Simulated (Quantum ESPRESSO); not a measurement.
# TaPtAu (Immm) in Quantum ESPRESSO: reference runs

Reference runs on TaPtAu: the cell as given.

Program: Quantum ESPRESSO 7.5. These are calculated values, not measurements. Logs are shortened: lines on timing, memory, paths and dates and some standing lists are left out, and cuts for length are marked.

## Step 1: The structure

Symmetry: Immm, No. 71, orthorhombic system. The conventional cell has a = 4.074 Å, b = 5.026 Å, c = 6.341 Å, α = 90.00°, β = 90.00°, γ = 90.00°. Around Ta (site symmetry mmm) lie 2 Au at 2.51 Å. Pt (site symmetry mmm) is surrounded by 2 Au at 2.04 Å. Au (site symmetry mmm) is surrounded by 2 Pt at 2.04 Å.

The cell was built by a generator and needn't be a form met in nature.

## Step 2: Single point, PBE

Input file pw.in:

```
&CONTROL
  calculation = 'scf'
  prefix = 'pwscf'
  outdir = './tmp'
  pseudo_dir = './pseudo'
  tprnfor = .true.
  tstress = .true.
  disk_io = 'low'
/
&SYSTEM
  ibrav = 0
  nat = 3
  ntyp = 3
  ecutwfc = 60
  ecutrho = 440
  nbnd = 33
  occupations = 'smearing'
  smearing = 'fd'
  degauss = 0.00367493
/
&ELECTRONS
  conv_thr = 6d-10
  electron_maxstep = 120
  mixing_beta = 0.5
/
ATOMIC_SPECIES
Ta   180.9479 Ta_pbe_v1.uspp.F.UPF
Pt   195.0840 pt_pbe_v1.4.uspp.F.UPF
Au   196.9666 Au_ONCV_PBE-1.0.oncvpsp.upf
CELL_PARAMETERS angstrom
  -2.0371543900    2.5128023800    3.1705002700
   2.0371543900   -2.5128023800    3.1705002700
   2.0371543900    2.5128023800   -3.1705002700
ATOMIC_POSITIONS crystal
Ta     0.0000000000    0.5000000000    0.5000000000
Pt     0.5000000000    0.0000000000    0.5000000000
Au     0.5000000000    0.5000000000    0.0000000000
K_POINTS automatic
8 8 8 0 0 0
```

Input file pp_density.in:

```
&INPUTPP
  prefix = 'pwscf'
  outdir = './tmp'
  filplot = 'density.dat'
  plot_num = 0
/
&PLOT
  nfile = 1
  filepp(1) = 'density.dat'
  iflag = 3
  output_format = 6
  fileout = 'density.cube'
/
```

Input file pp_potential.in:

```
&INPUTPP
  prefix = 'pwscf'
  outdir = './tmp'
  filplot = 'potential.dat'
  plot_num = 11
/
&PLOT
  nfile = 1
  filepp(1) = 'potential.dat'
  iflag = 3
  output_format = 6
  fileout = 'potential.cube'
/
```

Potentials or basis: SSSP 1.3 efficiency PBE.

Launch:

```sh
OMP_NUM_THREADS=1 pw.x -in pw.in > pw.out
OMP_NUM_THREADS=1 pp.x -in pp_density.in > pp_density.out
OMP_NUM_THREADS=1 pp.x -in pp_potential.in > pp_potential.out
```

pw.out:

```text
This program is part of the open-source Quantum ESPRESSO suite
     for quantum simulation of materials; please cite
[... 9 lines left out ...]
     --------------------
     sticks:   dense  smooth     PW     G-vecs:    dense   smooth      PW
     Sum        2565    1403    465                68327    27465    5239

     Using Slab Decomposition

     bravais-lattice index     =            0
     lattice parameter (alat)  =       8.5595  a.u.
     unit-cell volume          =     438.0934 (a.u.)^3
     number of atoms/cell      =            3
     number of atomic types    =            3
     number of electrons       =        48.00
     number of Kohn-Sham states=           33
     kinetic-energy cutoff     =      60.0000  Ry
     charge density cutoff     =     440.0000  Ry
     scf convergence threshold =      6.0E-10
     mixing beta               =       0.5000
     number of iterations used =            8  plain     mixing
     Exchange-correlation= PBE
                           (   1   4   3   4   0   0   0)

     celldm(1)=   8.559489  celldm(2)=   0.000000  celldm(3)=   0.000000
     celldm(4)=   0.000000  celldm(5)=   0.000000  celldm(6)=   0.000000

     crystal axes: (cart. coord. in units of alat)
               a(1) = (  -0.449754   0.554765   0.699969 )
               a(2) = (   0.449754  -0.554765   0.699969 )
               a(3) = (   0.449754   0.554765  -0.699969 )

     reciprocal axes: (cart. coord. in units 2 pi/alat)
               b(1) = ( -0.000000  0.901282  0.714317 )
               b(2) = (  1.111719 -0.000000  0.714317 )
               b(3) = (  1.111719  0.901282  0.000000 )

     PseudoPot. # 1 for Ta read from file:
     Ta_pbe_v1.uspp.F.UPF
     Pseudo is Ultrasoft + core correction, Zval = 13.0
     Generated by new atomic code, or converted to UPF format
     Using radial grid of  921 points,  7 beta functions with:
                l(1) =   0
                l(2) =   0
                l(3) =   1
                l(4) =   1
                l(5) =   2
                l(6) =   2
                l(7) =   3
     Q(r) pseudized with  6 coefficients,  rinner =    1.300   1.300   1.300
                                                       1.300   1.300   1.300
                                                       1.300

     PseudoPot. # 2 for Pt read from file:
     pt_pbe_v1.4.uspp.F.UPF
     Pseudo is Ultrasoft + core correction, Zval = 16.0
     Generated by new atomic code, or converted to UPF format
     Using radial grid of  985 points,  6 beta functions with:
                l(1) =   0
                l(2) =   0
                l(3) =   1
                l(4) =   1
                l(5) =   2
                l(6) =   2
     Q(r) pseudized with  8 coefficients,  rinner =    1.300   1.300   1.300
[... 28 lines left out ...]
         3        Au     tau(   3) = (   0.0000000   0.0000000   0.6999691  )

     number of k points=    95  Fermi-Dirac smearing, width (Ry)=  0.0037
                       cart. coord. in units 2pi/alat
        k(    1) = (   0.0000000   0.0000000   0.0000000), wk =   0.0039062
        k(    2) = (   0.1389649   0.1126602   0.0000000), wk =   0.0156250
        k(    3) = (   0.2779297   0.2253205   0.0000000), wk =   0.0156250
        k(    4) = (   0.4168946   0.3379807   0.0000000), wk =   0.0156250
        k(    5) = (  -0.5558595  -0.4506409   0.0000000), wk =   0.0078125
        k(    6) = (   0.1389649  -0.0000000   0.0892897), wk =   0.0156250
[... 87 lines left out ...]
        k(   94) = (  -0.8337892   0.0000000   0.0000000), wk =   0.0078125
        k(   95) = (  -1.1117189  -0.9012818  -0.7143173), wk =   0.0039062

     Dense  grid:    68327 G-vectors     FFT dimensions: (  60,  60,  60)

     Smooth grid:    27465 G-vectors     FFT dimensions: (  45,  45,  45)

     Initial potential from superposition of free atoms

     starting charge      47.4988, renormalised to      48.0000

     negative rho (up, down):  2.792E-01 0.000E+00
     Starting wfcs are   35 randomized atomic wfcs

     Self-consistent Calculation

     iteration #  1     ecut=    60.00 Ry     beta= 0.50
     Davidson diagonalization with overlap
     ethr =  1.00E-02,  avg # of iterations =  5.4

     negative rho (up, down):  2.673E-01 0.000E+00
[... 55 lines left out ...]
     total energy              =    -626.39597316 Ry
     estimated scf accuracy    <       0.00095364 Ry

     iteration #  8     ecut=    60.00 Ry     beta= 0.50
     Davidson diagonalization with overlap
     c_bands:  2 eigenvalues not converged
     ethr =  1.99E-06,  avg # of iterations =  3.5

     negative rho (up, down):  2.705E-01 0.000E+00

     total energy              =    -626.39598345 Ry
     estimated scf accuracy    <       0.00012836 Ry
[... 46 lines left out ...]
     iteration # 14     ecut=    60.00 Ry     beta= 0.50
     Davidson diagonalization with overlap
     ethr =  2.21E-12,  avg # of iterations =  1.4

     negative rho (up, down):  2.706E-01 0.000E+00

     End of self-consistent calculation

          k = 0.0000 0.0000 0.0000 (  3441 PWs)   bands (ev):

   -92.0968 -53.5724 -44.8144 -43.5866 -43.0941 -37.9471 -37.3986 -37.3827
   -19.9753 -19.9642 -19.9595   3.5770   5.8781   6.4852   6.9161   8.7105
     8.9432  12.2197  13.1672  13.7551  15.8198  15.8489  16.4673  16.5767
    16.8912  16.9583  18.2673  18.6074  19.0679  21.0297  22.4738  24.2229
    24.3976
[... 459 lines left out ...]
   -92.0997 -53.5721 -44.2807 -43.5797 -43.0865 -38.7725 -37.4157 -37.4003
   -19.9786 -19.9744 -19.9654   7.5527   8.0229   8.8913   9.3884   9.5662
    10.4712  10.6579  10.8148  11.2149  12.1113  12.5261  12.6074  15.6110
    16.0384  16.7161  17.1117  17.1357  20.5038  20.5714  21.1247  23.8908
    24.3334

          k = 0.0000 0.3380-0.0893 (  3446 PWs)   bands (ev):

   -92.0968 -53.5738 -44.8144 -43.5805 -43.0942 -37.9471 -37.3987 -37.3828
   -20.0137 -19.9784 -19.9616   3.5896   6.0968   6.5620   8.5048   9.1832
     9.4082  12.6757  12.8795  13.8710  14.0058  15.2167  15.2400  15.3242
    15.8147  15.9005  16.4629  17.4352  19.5065  22.8028  24.1075  24.7426
    25.2164

          k = 0.1390 0.4506-0.0893 (  3453 PWs)   bands (ev):

   -92.0972 -53.5740 -44.7438 -43.5785 -43.0931 -38.0612 -37.4013 -37.3854
   -20.0223 -19.9795 -19.9642   4.0737   6.3468   6.8029   9.2938   9.4386
     9.6664  12.4232  12.6703  12.9345  13.4962  14.2995  15.0029  15.2938
    15.6747  15.8011  16.4078  17.3381  19.2422  21.1738  23.8828  25.1068
    25.8099
[... 267 lines left out ...]
   -92.0968 -53.5722 -44.8145 -43.5868 -43.0944 -37.9471 -37.3988 -37.3830
   -19.9815 -19.9678 -19.9615   3.6005   5.9916   6.6951   7.5244   9.4982
    10.6871  12.0278  12.7829  13.0692  13.6798  15.3019  15.8130  15.9694
    16.5985  16.7335  17.0743  17.3045  18.0965  18.3530  22.5588  26.4669
    26.8544

     the Fermi energy is    15.8204 ev

!    total energy              =    -626.39600554 Ry
     estimated scf accuracy    <          1.3E-11 Ry
     smearing contrib. (-TS)   =      -0.00387832 Ry
     internal energy E=F+TS    =    -626.39212722 Ry

     The total energy is F=E-TS. E is the sum of the following terms:
     one-electron contribution =    -275.39618417 Ry
     hartree contribution      =     156.28525677 Ry
     xc contribution           =    -124.68454896 Ry
     ewald contribution        =    -382.59665085 Ry

     convergence has been achieved in  14 iterations

     negative rho (up, down):  2.706E-01 0.000E+00

     Forces acting on atoms (cartesian axes, Ry/au):

     atom    1 type  1   force =     0.00000000   -0.00000000   -0.00000000
     atom    2 type  2   force =    -0.00000000   -0.00000000    0.00000000
     atom    3 type  3   force =    -0.00000000   -0.00000000    0.00000000

     Total force =     0.000000     Total SCF correction =     0.000000

     Computing stress (Cartesian axis) and pressure

     negative rho (up, down):  2.706E-01 0.000E+00
          total   stress  (Ry/bohr**3)                   (kbar)     P=      606.58
   0.01269205   0.00000000  -0.00000000         1867.07        0.00       -0.00
   0.00000000   0.00089746  -0.00000000            0.00      132.02       -0.00
  -0.00000000  -0.00000000  -0.00121912           -0.00       -0.00     -179.34

=------------------------------------------------------------------------------=
   JOB DONE.
=------------------------------------------------------------------------------=
```

pp_density.out:

```text
This program is part of the open-source Quantum ESPRESSO suite
     for quantum simulation of materials; please cite
         "P. Giannozzi et al., J. Phys.:Condens. Matter 21 395502 (2009);
         "P. Giannozzi et al., J. Phys.:Condens. Matter 29 465901 (2017);
         "P. Giannozzi et al., J. Chem. Phys. 152 154105 (2020);
     in publications or presentations arising from this work. More details at

     IMPORTANT: XC functional enforced from input :
     Exchange-correlation= PBE
                           (   1   4   3   4   0   0   0)
     Any further DFT definition will be discarded
     Please, verify this is what you really want

     G-vector sticks info
     --------------------
     sticks:   dense  smooth     PW     G-vecs:    dense   smooth      PW
     Sum        2565    1403    465                68327    27465    5239

     Using Slab Decomposition

     negative rho (up, down):  2.706E-01 0.000E+00

     Calling punch_plot, plot_num =   0
     Writing data to file  density.dat
     Reading data from file  density.dat

     Writing data to be plotted to file density.cube
     Plot Type: 3D                     Output format: Gaussian cube

=------------------------------------------------------------------------------=
   JOB DONE.
=------------------------------------------------------------------------------=
```

pp_potential.out:

```text
This program is part of the open-source Quantum ESPRESSO suite
     for quantum simulation of materials; please cite
         "P. Giannozzi et al., J. Phys.:Condens. Matter 21 395502 (2009);
         "P. Giannozzi et al., J. Phys.:Condens. Matter 29 465901 (2017);
         "P. Giannozzi et al., J. Chem. Phys. 152 154105 (2020);
     in publications or presentations arising from this work. More details at

     IMPORTANT: XC functional enforced from input :
     Exchange-correlation= PBE
                           (   1   4   3   4   0   0   0)
     Any further DFT definition will be discarded
     Please, verify this is what you really want

     G-vector sticks info
     --------------------
     sticks:   dense  smooth     PW     G-vecs:    dense   smooth      PW
     Sum        2565    1403    465                68327    27465    5239

     Using Slab Decomposition

     negative rho (up, down):  2.706E-01 0.000E+00

     Calling punch_plot, plot_num =  11
     Writing data to file  potential.dat
     Reading data from file  potential.dat

     Writing data to be plotted to file potential.cube
     Plot Type: 3D                     Output format: Gaussian cube

=------------------------------------------------------------------------------=
   JOB DONE.
=------------------------------------------------------------------------------=
```

Wall time 3.1 min (1 thread of Intel Xeon 6975P-C (Granite Rapids), shared host); peak memory 0.65 GiB.

Results:

- Free energy: -8522.5518 eV
- Pressure: 60.7 GPa
- Band gap on the k mesh: none (metal or under the smearing width)

Levels at points of the mesh, in eV from the Fermi level:
```tsv
k point	band 22	band 23	band 24	band 25	band 26	band 27
(0.00, 0.00, 0.00)	0.03	0.65	0.76	1.07	1.14	2.45
(0.00, 0.00, -0.50)	-3.88	-3.42	-0.46	-0.22	0.47	1.43
(0.00, -0.50, 0.00)	-3.40	-3.23	-0.41	0.20	0.51	1.26
(0.00, -0.50, -0.50)	-1.41	-0.99	-0.95	-0.01	0.21	0.22
(-0.50, -0.50, -0.50)	-0.52	-0.01	0.15	0.78	0.91	1.25
```

Caveat: the pressure on the cell as given is tens of GPa. The run has no spin-orbit coupling, so splittings on Au, Pt, Ta are missing.
